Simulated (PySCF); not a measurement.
# [CeN(CH3)2]−: forces at shaken geometries

How stiff is [CeN(CH3)2]−? Its atoms are displaced at random by several amounts. It is a constructed species; whether it can be made isn't addressed.

Computed with PySCF 2.14.0. Level: PBE0, Ce lcecp-2-SVP with ECP46, N def2-SVP, C def2-SVP, H def2-SVP; scalar-relativistic core potentials, no spin–orbit coupling.

2 further runs of the same task are left out: 2 for a known fault of the program. Runs told in other sessions of the task aren't counted.

### Step 1. Starting geometry

10 atoms, charge -1, spin multiplicity 1.

Bond lengths: Ce1–N2 1.843 Å, Ce1–C3 2.542 Å, Ce1–C7 2.549 Å, C3–H4 1.111 Å, C3–H5 1.112 Å, C3–H6 1.107 Å, C7–H8 1.113 Å, C7–H9 1.106 Å, C7–H10 1.110 Å. Angles: N2–Ce1–C3 106.1°, N2–Ce1–C7 106.8°, C3–Ce1–C7 111.3°, Ce1–C3–H4 117.3°, Ce1–C3–H5 105.7°, Ce1–C3–H6 114.8°, H4–C3–H5 105.7°, H4–C3–H6 107.0°, H5–C3–H6 105.2°, Ce1–C7–H8 111.5°, Ce1–C7–H9 113.2°, Ce1–C7–H10 113.7°, H8–C7–H9 105.5°, H8–C7–H10 105.4°, H9–C7–H10 106.8°.

As a file:

```xyz
10
C2H6CeN
Ce    0.2012   -0.0015   -0.5772
N     1.7367   -0.0019    0.4426
C    -1.0652    2.1098    0.0538
H    -1.8427    2.4681   -0.6537
H    -1.6034    1.8675    0.9962
H    -0.4259    2.9795    0.2993
C    -1.1093   -2.0929    0.0617
H    -0.9535   -2.9129   -0.6750
H    -0.8097   -2.5129    1.0404
H    -2.2079   -1.9364    0.1019
```

Formal oxidation states: Ce +4. The 4f shell is empty and lies in the core potential. An earlier session relaxed this geometry at PBE0, Ce lcecp-2-SVP with ECP46, N def2-SVP, C def2-SVP, H def2-SVP (singlet, point group C1).

Its energy there is -172.821809 Eh.

### Step 2. Atoms moved at random, σ = 0.1 Å

run.py (the lines that set the calculation)

```python
mol = gto.M(atom='''
Ce     0.16288    -0.03314    -0.80204
N      1.93503    -0.09471     0.43445
C     -1.16514     2.11419     0.09959
H     -1.97124     2.36974    -0.73283
H     -1.56235     1.99063     1.08872
H     -0.42065     3.06639     0.27709
C     -1.13066    -2.10771     0.05851
H     -1.00197    -3.00734    -0.57364
H     -0.77606    -2.43813     1.03112
H     -2.14959    -1.89351     0.20894''',
    basis={'Ce': 'lcecp-2-SVP', 'N': 'def2-SVP', 'C': 'def2-SVP', 'H': 'def2-SVP'},
    ecp={'Ce': 'lcecp-2-SVP'},
    charge=-1, spin=0)
mf = dft.RKS(mol, xc='PBE0')
mf.grids.atom_grid = (50, 194)  # f atoms: unpruned, at least (60, 302)
mf = mf.density_fit()  # fitting sets: Ce AutoAux, N def2-universal-JKFIT, C def2-universal-JKFIT, H def2-universal-JKFIT
mf.conv_tol = 1e-08; mf.max_cycle = 55
mf.kernel(dm0)  # dm0: the density of the relaxed state
```

On the command line:

```bash
> OMP_NUM_THREADS=2 python run.py
```

Output:

```text
init E= -172.672143391839
cycle= 1 E= -172.670167911283  delta_E= 0.00198  |g|= 0.53  |ddm|= 0.889
cycle= 2 E= -169.655666778989  delta_E= 3.01  |g|= 2.57  |ddm|= 3.26
cycle= 3 E= -172.732735891989  delta_E= -3.08  |g|= 0.243  |ddm|= 3.16
cycle= 4 E= -172.745333819981  delta_E= -0.0126  |g|= 0.144  |ddm|= 0.376
cycle= 5 E= -172.751538928454  delta_E= -0.00621  |g|= 0.0364  |ddm|= 0.211
cycle= 6 E= -172.751905741812  delta_E= -0.000367  |g|= 0.0145  |ddm|= 0.0473
cycle= 7 E= -172.751949730734  delta_E= -4.4e-05  |g|= 0.0106  |ddm|= 0.0185
cycle= 8 E= -172.751978174889  delta_E= -2.84e-05  |g|= 0.0056  |ddm|= 0.0108
cycle= 9 E= -172.751987481124  delta_E= -9.31e-06  |g|= 0.00276  |ddm|= 0.00913
cycle= 10 E= -172.751989825859  delta_E= -2.34e-06  |g|= 0.000774  |ddm|= 0.00444
cycle= 11 E= -172.75199000003  delta_E= -1.74e-07  |g|= 0.000195  |ddm|= 0.000984
cycle= 12 E= -172.751990014621  delta_E= -1.46e-08  |g|= 3.43e-05  |ddm|= 0.000338
cycle= 13 E= -172.751990015558  delta_E= -9.37e-10  |g|= 7.25e-06  |ddm|= 0.000123
Extra cycle  E= -172.751990015592  delta_E= -3.46e-11  |g|= 1.36e-05  |ddm|= 4.12e-05
converged SCF energy = -172.751990015592
```

It took 4 s on 2 threads of Arm Neoverse V2, shared host.

Read off: E = -172.751990 Eh (+1.900 eV from the relaxed state), frontier levels not given, since the 4f levels lie in the core, Mulliken charge on Ce1 +0.48 e, largest force component 5.312 eV/Å. The large-core potential holds the 4f shell empty.

| atom | Fx | Fy | Fz (eV/Å) |
| --- | --- | --- | --- |
| Ce1 | 4.618 | 0.070 | 4.883 |
| N2 | -5.312 | 0.207 | -3.933 |
| C3 | 1.796 | 1.573 | -2.365 |
| H4 | 1.170 | -0.116 | 1.798 |
| H5 | -0.925 | -0.349 | 0.826 |
| H6 | -1.609 | -1.978 | -0.818 |
| C7 | 2.193 | 0.219 | -0.668 |
| H8 | -0.259 | 0.035 | -0.252 |
| H9 | 0.479 | 0.037 | 0.605 |
| H10 | -2.152 | 0.302 | -0.077 |

### Step 3. Atoms moved at random, σ = 0.03 Å

run.py (the lines that set the calculation)

```python
mol = gto.M(atom='''
Ce     0.21574    -0.05173    -0.59921
N      1.75660    -0.02568     0.44545
C     -1.10704     2.13252     0.02828
H     -1.86125     2.47682    -0.69055
H     -1.59229     1.84024     0.98526
H     -0.45118     2.90908     0.29447
C     -1.11194    -2.07814     0.07502
H     -0.94373    -2.89904    -0.61253
H     -0.80589    -2.45782     1.04238
H     -2.17878    -1.87984     0.12134''',
    basis={'Ce': 'lcecp-2-SVP', 'N': 'def2-SVP', 'C': 'def2-SVP', 'H': 'def2-SVP'},
    ecp={'Ce': 'lcecp-2-SVP'},
    charge=-1, spin=0)
mf = dft.RKS(mol, xc='PBE0')
mf.grids.atom_grid = (50, 194)  # f atoms: unpruned, at least (60, 302)
mf = mf.density_fit()  # fitting sets: Ce AutoAux, N def2-universal-JKFIT, C def2-universal-JKFIT, H def2-universal-JKFIT
mf.conv_tol = 1e-08; mf.max_cycle = 55
mf.kernel(dm0)  # dm0: the density of the relaxed state
```

On the command line:

```bash
> OMP_NUM_THREADS=2 python run.py
```

Output:

```text
init E= -172.834766872127
cycle= 1 E= -172.816062932803  delta_E= 0.0187  |g|= 0.0386  |ddm|= 0.19
cycle= 2 E= -172.81275063213  delta_E= 0.00331  |g|= 0.122  |ddm|= 0.143
cycle= 3 E= -172.816508151751  delta_E= -0.00376  |g|= 0.0133  |ddm|= 0.101
cycle= 4 E= -172.816554517694  delta_E= -4.64e-05  |g|= 0.00445  |ddm|= 0.0204
cycle= 5 E= -172.816560296747  delta_E= -5.78e-06  |g|= 0.000895  |ddm|= 0.0061
cycle= 6 E= -172.81656066189  delta_E= -3.65e-07  |g|= 0.000362  |ddm|= 0.00253
cycle= 7 E= -172.816560719701  delta_E= -5.78e-08  |g|= 6.55e-05  |ddm|= 0.000779
cycle= 8 E= -172.81656072542  delta_E= -5.72e-09  |g|= 3.01e-05  |ddm|= 0.000374
Extra cycle  E= -172.816560725702  delta_E= -2.82e-10  |g|= 3.92e-05  |ddm|= 0.000124
converged SCF energy = -172.816560725702
```

Wall time 3.5 s (2 threads of Arm Neoverse V2, shared host).

Result: E = -172.816561 Eh (+0.143 eV from the relaxed state), frontier levels not given, since the 4f levels lie in the core, Mulliken charge on Ce1 +0.47 e, largest force component 2.242 eV/Å. The large-core potential holds the 4f shell empty.

| atom | Fx | Fy | Fz (eV/Å) |
| --- | --- | --- | --- |
| Ce1 | 0.437 | 0.629 | 0.444 |
| N2 | -0.610 | -0.075 | -0.407 |
| C3 | -0.525 | -2.242 | -0.220 |
| H4 | -0.263 | 0.185 | -0.024 |
| H5 | -0.221 | 0.012 | -0.186 |
| H6 | 1.246 | 1.667 | 0.319 |
| C7 | 0.515 | 0.665 | 0.061 |
| H8 | -0.003 | -0.684 | -0.679 |
| H9 | 0.183 | -0.210 | 0.740 |
| H10 | -0.758 | 0.052 | -0.049 |

### Step 4. Atoms moved at random, σ = 0.03 Å

run.py (the lines that set the calculation)

```python
mol = gto.M(atom='''
Ce     0.18393    -0.06567    -0.58420
N      1.69854    -0.03361     0.45381
C     -1.06930     2.08220     0.02219
H     -1.88943     2.46557    -0.68004
H     -1.61302     1.91252     1.01657
H     -0.38890     2.94638     0.32697
C     -1.11115    -2.05635     0.06319
H     -0.91712    -2.79225    -0.67414
H     -0.75742    -2.51138     1.01089
H     -2.21589    -1.98101     0.13469''',
    basis={'Ce': 'lcecp-2-SVP', 'N': 'def2-SVP', 'C': 'def2-SVP', 'H': 'def2-SVP'},
    ecp={'Ce': 'lcecp-2-SVP'},
    charge=-1, spin=0)
mf = dft.RKS(mol, xc='PBE0')
mf.grids.atom_grid = (50, 194)  # f atoms: unpruned, at least (60, 302)
mf = mf.density_fit()  # fitting sets: Ce AutoAux, N def2-universal-JKFIT, C def2-universal-JKFIT, H def2-universal-JKFIT
mf.conv_tol = 1e-08; mf.max_cycle = 55
mf.kernel(dm0)  # dm0: the density of the relaxed state
```

On the command line:

```bash
> OMP_NUM_THREADS=2 python run.py
```

Output:

```text
init E= -172.814531837562
cycle= 1 E= -172.815003387797  delta_E= -0.000472  |g|= 0.0417  |ddm|= 0.218
cycle= 2 E= -172.81450831845  delta_E= 0.000495  |g|= 0.0638  |ddm|= 0.135
cycle= 3 E= -172.815338675181  delta_E= -0.00083  |g|= 0.0341  |ddm|= 0.0812
cycle= 4 E= -172.815608247673  delta_E= -0.00027  |g|= 0.0086  |ddm|= 0.0333
cycle= 5 E= -172.815627742058  delta_E= -1.95e-05  |g|= 0.00136  |ddm|= 0.00978
cycle= 6 E= -172.81562840354  delta_E= -6.61e-07  |g|= 0.000436  |ddm|= 0.00245
cycle= 7 E= -172.815628478808  delta_E= -7.53e-08  |g|= 0.00013  |ddm|= 0.000869
cycle= 8 E= -172.815628486543  delta_E= -7.74e-09  |g|= 6.71e-05  |ddm|= 0.000335
Extra cycle  E= -172.815628486241  delta_E= 3.02e-10  |g|= 9.43e-05  |ddm|= 0.00022
converged SCF energy = -172.815628486241
```

It took 3.5 s on 2 threads of Arm Neoverse V2, shared host.

Result: E = -172.815628 Eh (+0.168 eV from the relaxed state), frontier levels not given, since the 4f levels lie in the core, Mulliken charge on Ce1 +0.48 e, largest force component 1.655 eV/Å. The large-core potential holds the 4f shell empty.

| atom | Fx | Fy | Fz (eV/Å) |
| --- | --- | --- | --- |
| Ce1 | -0.133 | 0.804 | -0.317 |
| N2 | 0.296 | -0.129 | 0.202 |
| C3 | -0.540 | 0.761 | 0.792 |
| H4 | 0.838 | -0.148 | 0.602 |
| H5 | 0.329 | -0.125 | -0.844 |
| H6 | -0.566 | -0.574 | -0.627 |
| C7 | -0.477 | 0.639 | 1.655 |
| H8 | 0.314 | -1.391 | -1.431 |
| H9 | -0.096 | 0.084 | -0.023 |
| H10 | 0.035 | 0.078 | -0.010 |

### Step 5. Results

| σ (Å) | energy rise (eV) | harmonic estimate −½ F·u (eV) | largest force component (eV/Å) |
| --- | --- | --- | --- |
| 0.1 | 1.900 | 1.609 | 5.31 |
| 0.03 | 0.143 | 0.143 | 2.24 |
| 0.03 | 0.168 | 0.168 | 1.65 |

Every displacement raises the energy. For a harmonic well the rise equals −½ F·u; the two differ by at most 15 % here (a move with σ = 0.1 Å), from anharmonicity, the grid and the small forces left at the relaxed point. The largest moves cost over 1 eV, far outside the harmonic range, so agreement there can come from errors that cancel between squeezed and stretched bonds. The bases are small and lack diffuse functions. Spin–orbit coupling is left out. The core potential fixes the 4f count, so no charge can pass from the ligands into that shell.
